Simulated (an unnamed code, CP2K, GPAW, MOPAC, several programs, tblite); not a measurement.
# BeS from cheap methods to r2SCAN, part 2 of 3

Aim: run BeS through methods of unlike cost and see what each gets, and at what price.

Several programs; a static lattice, no spin polarisation. Earlier steps stand in the parts before.

### Step 6. coarse PBE (low cutoff and mesh, the unnamed code)

Contents of input.yaml:

```yaml
crystal:
  lattice:
    - [3.3002359563, 0.0, 0.0]
    - [-1.6501179782, 2.8580881766, 0.0]
    - [0.0, 0.0, 5.2552221114]
  atoms:
    - { symbol: Be, position: [0.0, 0.0, 0.0] }
    - { symbol: Be, position: [0.0, 0.0, 0.5] }
    - { symbol: S, position: [0.3333333333, 0.6666666667, 0.25] }
    - { symbol: S, position: [0.6666666667, 0.3333333333, 0.75] }
kpoints:
  mp_grid: { grid: [6, 6, 2] }
  band_path:
    path:
      - [0.0, 0.0, 0.0]
      - [0.5, 0.0, 0.0]
      - [0.3333333333, 0.3333333333, 0.0]
      - [0.0, 0.0, 0.5]
      - [0.5, 0.0, 0.5]
      - [0.3333333333, 0.3333333333, 0.5]
    npoints: 1
hamiltonian:
  xc: pbe
scf:
  occupations: { method: fermi_dirac, width: 0.02 }
  n_extra_bands: 5
output:
  forces: true
  stress: true
  eigenvalues: true
basis:
  ecutwfc: 260
```

The run is started by

```console
> dft run input.yaml --threads 2 --pin off --max-ram 2764MiB --backend cpu --events-out ev --progress --plain --runs-dir out
```

The program printed:

```text
Warning: basis.ecutwfc = 260 eV is below the records' recommended 420 eV, and the density's cutoff is lower with it unless basis.ecutrho_ratio is high enough to keep the records' density cutoff: compare with a run at a higher cutoff
Warning: RAYON_NUM_THREADS=2 ignored (pool sized by the plan → 2); use --threads N
scf.n_extra_bands = 5 over 8 filled bands (N_el = 16.0): the run solves 13 bands
Engine: dft, aarch64-unknown-linux-gnu
Pseudopotentials: kind: paw
Pseudopotential: Be, paw, valence charge 2, recommended cutoff 420 eV (normal), Be.paw
Pseudopotential: S, paw, valence charge 6, recommended cutoff 420 eV (normal), S.paw
Functional definition: PBE
  parameter kappa = 0.804
  parameter beta = 0.06672455060314922
  exchange = pbe_x(kappa = kappa, mu = beta*pi^2/3)
  correlation = pbe_c(beta = beta)
Crystal: 4 atoms, lattice volume = 49.569 Å³
Basis set: ecut = 260 eV, 463 PW (Γ), exchange–correlation on 36×36×60 points (8 copies of the dense FFT grid, shifted against one another)
Bands: 13, of which v1, the nominal top of the filled ones, is band 8 counted from 1 (7 counted from 0)
Symmetry: 24 space group operations
Space group: P63/mmc (ITA 194), of the structure as read, at distance tolerance 3.7e-5 Å
k-points: 14 of 72
Non-local potential: Be, projectors of the file, l = 0: 2, l = 1: 2, l = 2: 1
Non-local potential: S, projectors of the file, l = 0: 2, l = 1: 2, l = 2: 2
PAW form: soft (Blöchl's): semilocal exchange-correlation on the pseudo side does not see the compensation charge
PAW one-centre angular grid: Be, 110 points (default); XC on 64 Gauss nodes
PAW one-centre angular grid: S, 110 points (default); XC on 64 Gauss nodes
Initial density: superposition of atomic densities (neutral atoms: chi_scale 0, normalization atom), corrected by the library's trained network
Initial wavefunctions: pseudopotential atomic-orbital guess
Functional: x = pbe(κ = 0.804, μ = 0.2195149727645171), c = pbe(β = 0.06672455060314922)
SCF iter   1: F=—  HF=-1991.715586 eV  |F-HF|=—  |Δ(HF+E_count)|=         —  Δρ=2.96e-3  dr2=1.91e-3  ethr=1.77e-3  ⟨swp⟩=6.3  Hψ=1203  notcnv=0
preconditioner: auto → none  [insulator: Δε(μ)=1.485 eV  Ē_g=11.136 eV  σ=0.020 eV  W_gap=1.00  n_scr=8 (ndim 8)  ℏωp=21.1 eV  f_vac=0.000  D(μ)=0.00/eV (n_scr^D=0)  ε∞_Penn≈4.6]
SCF iter   2: F=—  HF=-1991.714916 eV  |F-HF|=—  |Δ(HF+E_count)|=   6.70e-4  Δρ=1.41e-3  dr2=2.67e-4  ethr=1.19e-5  ⟨swp⟩=2.4  Hψ=406  notcnv=0  defer=5
SCF iter   3: F=—  HF=-1991.715197 eV  |F-HF|=—  |Δ(HF+E_count)|=   2.81e-4  Δρ=5.62e-4  dr2=3.16e-5  ethr=1.67e-6  ⟨swp⟩=2.6  Hψ=279  notcnv=0  defer=5
SCF iter   4: F=—  HF=-1991.715482 eV  |F-HF|=—  |Δ(HF+E_count)|=   2.84e-4  Δρ=9.75e-5  dr2=1.15e-6  ethr=1.98e-7  ⟨swp⟩=2.5  Hψ=289  notcnv=0  defer=5
iter 5 did not close the SCF: its close was put off for the readings that it lacked (scf_convergence_deferred on its scf_iter line)
SCF iter   5: F=-1991.715484 eV  HF=-1991.715484 eV  |F-HF|=1.71e-8  |Δ(HF+E_count)|=   2.81e-6  Δρ=6.99e-6  dr2=3.08e-8  ethr=7.20e-9  ⟨swp⟩=2.0  Hψ=277  notcnv=0  defer=5
SCF iter   6: F=-1991.715484 eV  HF=-1991.715484 eV  |F-HF|=5.62e-10  |Δ(HF+E_count)|=   6.72e-9  Δρ=1.60e-6  dr2=1.36e-9  ethr=1.92e-10  ⟨swp⟩=4.2  Hψ=757  notcnv=0
SCF 1 converged in 6 iterations: F = -1991.715484 eV  dr2 = 1.36e-9
NSCF: frozen V_eff on 6 k-points
SCF converged after 6 iterations
Free energy (F): -1991.715484 eV
Harris-Foulkes:  -1991.715484 eV  (|F-HF|=5.62e-10)
Internal energy: -1991.715484 eV  (E = F + TS)
E sigma→0 (E₀):  -1991.715484 eV
Fermi energy:    8.784884 eV
--- Per-component energies (eV) ---
  E_band       = 34.197997
  E_kinetic    = 254.871267
  E_local      = -157.145747  (includes V_loc(G=0)·N_el)
  E_nonlocal   = 64.658816
  E_hartree    = 50.957923
  E_xc         = -234.460472
  E_vxc        = -217.713814  (∫ρ·V_xc dr)
  E_paw        = -1319.314960  (= ΣΔE_a)
  E_vpaw       = -12.388743  (= ΣTr[D̂ρ^β])
  E_aug_tail   = 0.000016  (compensation charges beyond the density's cutoff)
  E_ewald      = -651.282328
  E_smearing   = -0.000000  (= −TS)
  E_closure    = 0.000000  (closes the sum)
  Σ components = -1991.715484   (vs F -1991.715484, Δ=0.00e0)
--- Forces (eV/Å), atoms counted from 1 ---
  atom   1  Be    -0.00000000    -0.00000000     0.00000000
  atom   2  Be    -0.00000000     0.00000000    -0.00000000
  atom   3  S     -0.00000000     0.00000000     0.00000000
  atom   4  S     -0.00000000    -0.00000000     0.00000000
  max |Σ_I F_I| component: 1.11e-16 eV/Å
--- Stress (GPa, compression-positive) ---
        0.461163      -0.000000       0.000000
       -0.000000       0.461163       0.000000
        0.000000       0.000000       0.322203
  P = ⅓ Tr σ = 0.4148 GPa (4.148 kbar)
--- Band table (eV; the first three rows and the last of 14) ---
  k-point 0: bands = ["-7.1432", "-4.7762", "0.8497", "7.2692", "7.2692", "7.3069", "7.3069", "8.0537", "11.5250", "12.8432", "13.8471", "13.8471", "14.5956"]
  k-point 1: bands = ["-6.2345", "-6.2345", "4.0881", "4.0881", "7.3675", "7.3675", "7.3675", "7.3675", "12.3810", "12.3810", "13.2500", "13.2500", "13.2500"]
  k-point 2: bands = ["-6.7873", "-4.5107", "1.1997", "4.7268", "6.0214", "6.1788", "7.8482", "7.8522", "12.4312", "13.0125", "13.4537", "13.5776", "14.3838"]
  k-point 13: bands = ["-4.1181", "-4.1181", "2.0143", "2.0143", "2.0359", "2.0359", "7.3241", "7.3241", "11.9506", "11.9506", "12.6050", "12.6050", "16.2577"]
```

Wall time 0.44 s (2 threads of Arm Neoverse V1, shared host); peak memory 0.24 GiB.

Gap 1.48 eV; pressure 0.4 GPa.

Further single points at scaled volumes (the reference cell, shape and fractional coordinates held; logs not shown):

```
volume (Å³/atom)  energy (meV/atom, from the lowest)
           11.40                                33.5
           11.90                                 8.0
           12.39                                 0.0
           12.89                                 5.3
           13.38                                21.4
           13.88                                48.0
```

A third-order Birch-Murnaghan fit gives V₀ = 12.43 Å³ an atom and B₀ = 110 GPa, with shape and fractional coordinates held.

### Step 7. PBE (plane waves, the unnamed code)

input.yaml: that of step 6 with these lines changed.

```diff
@@ -11,3 +11,3 @@
 kpoints:
-  mp_grid: { grid: [6, 6, 2] }
+  mp_grid: { grid: [12, 12, 6] }
   band_path:
@@ -24,3 +24,3 @@
 scf:
-  occupations: { method: fermi_dirac, width: 0.02 }
+  occupations: { method: fixed }
   n_extra_bands: 5
@@ -30,3 +30 @@
   eigenvalues: true
-basis:
-  ecutwfc: 260
```

The run is started by

```console
> dft run input.yaml --threads 2 --pin off --max-ram 2764MiB --backend cpu --events-out ev --progress --plain --runs-dir out
```

The program printed:

```text
Warning: RAYON_NUM_THREADS=2 ignored (pool sized by the plan → 2); use --threads N
scf.n_extra_bands = 5 over 8 filled bands (N_el = 16.0): the run solves 13 bands
Engine: dft, aarch64-unknown-linux-gnu
Pseudopotentials: kind: paw
Pseudopotential: Be, paw, valence charge 2, recommended cutoff 420 eV (normal), Be.paw
Pseudopotential: S, paw, valence charge 6, recommended cutoff 420 eV (normal), S.paw
Functional definition: PBE
  parameter kappa = 0.804
  parameter beta = 0.06672455060314922
  exchange = pbe_x(kappa = kappa, mu = beta*pi^2/3)
  correlation = pbe_c(beta = beta)
Crystal: 4 atoms, lattice volume = 49.569 Å³
Basis set: ecut = 420 eV, 977 PW (Γ), exchange–correlation on 48×48×72 points (8 copies of the dense FFT grid, shifted against one another)
Bands: 13, of which v1, the nominal top of the filled ones, is band 8 counted from 1 (7 counted from 0)
Symmetry: 24 space group operations
Space group: P63/mmc (ITA 194), of the structure as read, at distance tolerance 3.7e-5 Å
k-points: 76 of 864
Non-local potential: Be, projectors of the file, l = 0: 2, l = 1: 2, l = 2: 1
Non-local potential: S, projectors of the file, l = 0: 2, l = 1: 2, l = 2: 2
PAW form: soft (Blöchl's): semilocal exchange-correlation on the pseudo side does not see the compensation charge
PAW one-centre angular grid: Be, 110 points (default); XC on 64 Gauss nodes
PAW one-centre angular grid: S, 110 points (default); XC on 64 Gauss nodes
Initial density: superposition of atomic densities (neutral atoms: chi_scale 0, normalization atom), corrected by the library's trained network
Initial wavefunctions: pseudopotential atomic-orbital guess
Functional: x = pbe(κ = 0.804, μ = 0.2195149727645171), c = pbe(β = 0.06672455060314922)
SCF iter   1: F=—  HF=-1991.857375 eV  |F-HF|=—  |Δ(HF+E_count)|=         —  Δρ=1.58e-3  dr2=9.22e-4  ethr=1.77e-3  ⟨swp⟩=4.3  Hψ=5455  notcnv=0  defer=204
preconditioner: auto → none  [insulator: Δε(μ)=1.460 eV  Ē_g=11.074 eV  n_scr=8 (ndim 8)  ℏωp=21.1 eV  f_vac=0.000  ε∞_Penn≈4.6]
SCF iter   2: F=—  HF=-1991.856538 eV  |F-HF|=—  |Δ(HF+E_count)|=   8.37e-4  Δρ=6.99e-4  dr2=1.40e-4  ethr=5.76e-6  ⟨swp⟩=2.1  Hψ=2340  notcnv=0  defer=225
SCF iter   3: F=—  HF=-1991.856640 eV  |F-HF|=—  |Δ(HF+E_count)|=   1.02e-4  Δρ=2.87e-4  dr2=1.60e-5  ethr=8.76e-7  ⟨swp⟩=2.7  Hψ=1577  notcnv=0  defer=136
SCF iter   4: F=—  HF=-1991.856779 eV  |F-HF|=—  |Δ(HF+E_count)|=   1.39e-4  Δρ=6.72e-5  dr2=9.80e-7  ethr=1.00e-7  ⟨swp⟩=2.7  Hψ=1627  notcnv=0  defer=78
iter 5 did not close the SCF: its close was put off for the readings that it lacked (scf_convergence_deferred on its scf_iter line)
SCF iter   5: F=-1991.856781 eV  HF=-1991.856781 eV  |F-HF|=2.83e-8  |Δ(HF+E_count)|=   2.00e-6  Δρ=7.53e-6  dr2=4.19e-8  ethr=6.12e-9  ⟨swp⟩=2.0  Hψ=1504  notcnv=0  defer=78
SCF iter   6: F=-1991.856781 eV  HF=-1991.856781 eV  |F-HF|=2.23e-9  |Δ(HF+E_count)|=   1.21e-8  Δρ=2.27e-6  dr2=3.63e-9  ethr=2.62e-10  ⟨swp⟩=6.4  Hψ=5897  notcnv=0
SCF 1 converged in 6 iterations: F = -1991.856781 eV  dr2 = 3.63e-9
NSCF: frozen V_eff on 6 k-points
SCF converged after 6 iterations
Free energy (F): -1991.856781 eV
Harris-Foulkes:  -1991.856781 eV  (|F-HF|=2.23e-9)
Internal energy: -1991.856781 eV  (E = F + TS)
E sigma→0 (E₀):  -1991.856781 eV
Fermi energy:    8.048609 eV
--- Per-component energies (eV) ---
  E_band       = 34.025030
  E_kinetic    = 255.103610
  E_local      = -157.258964  (includes V_loc(G=0)·N_el)
  E_nonlocal   = 64.443196
  E_hartree    = 50.902725
  E_xc         = -234.503431
  E_vxc        = -217.742191  (∫ρ·V_xc dr)
  E_paw        = -1319.261590  (= ΣΔE_a)
  E_vpaw       = -12.326634  (= ΣTr[D̂ρ^β])
  E_aug_tail   = 0.000002  (compensation charges beyond the density's cutoff)
  E_ewald      = -651.282328
  E_smearing   = -0.000000  (= −TS)
  E_closure    = 0.000000  (closes the sum)
  Σ components = -1991.856781   (vs F -1991.856781, Δ=0.00e0)
--- Forces (eV/Å), atoms counted from 1 ---
  atom   1  Be     0.00000000     0.00000000     0.00000000
  atom   2  Be     0.00000000     0.00000000     0.00000000
  atom   3  S      0.00000000     0.00000000     0.00000000
  atom   4  S     -0.00000000    -0.00000000     0.00000000
  max |Σ_I F_I| component: 1.85e-17 eV/Å
--- Stress (GPa, compression-positive) ---
       -0.037434      -0.000000      -0.000000
       -0.000000      -0.037434       0.000000
       -0.000000       0.000000      -0.368624
  P = ⅓ Tr σ = -0.1478 GPa (-1.478 kbar)
--- Band table (eV; the first three rows and the last of 76) ---
  k-point 0: bands = ["-7.1619", "-4.8027", "0.8447", "7.2608", "7.2608", "7.2966", "7.2966", "8.0486", "11.4973", "12.8304", "13.7977", "13.7977", "14.5581"]
  k-point 1: bands = ["-7.0551", "-5.0620", "1.3123", "7.2831", "7.2831", "7.3140", "7.3140", "7.3443", "11.6042", "12.9534", "13.6039", "13.6039", "14.1376"]
  k-point 2: bands = ["-6.7418", "-5.6387", "2.5016", "5.8055", "7.3306", "7.3306", "7.3484", "7.3484", "11.9117", "12.8175", "13.2960", "13.2960", "13.5327"]
  k-point 75: bands = ["-4.1412", "-4.1412", "2.0072", "2.0072", "2.0316", "2.0316", "7.3173", "7.3173", "11.9228", "11.9228", "12.5724", "12.5724", "16.2200"]
```

It took 1.8 s on 2 threads of Arm Neoverse V1, shared host; peak memory 0.31 GiB.

Gap 1.46 eV; pressure -0.1 GPa.

An earlier relaxation at this level, not shown, gives 12.37 Å³ an atom.

Further single points at scaled volumes (its own cell, shape and fractional coordinates held; logs not shown):

```
volume (Å³/atom)  energy (meV/atom, from the lowest)
           11.63                                16.7
           12.00                                 4.0
           12.37                                 0.0
           12.75                                 3.6
           13.12                                13.7
```

A third-order Birch-Murnaghan fit gives V₀ = 12.38 Å³ an atom and B₀ = 108 GPa, with shape and fractional coordinates held.

(Part 2 of 3 ends here.)
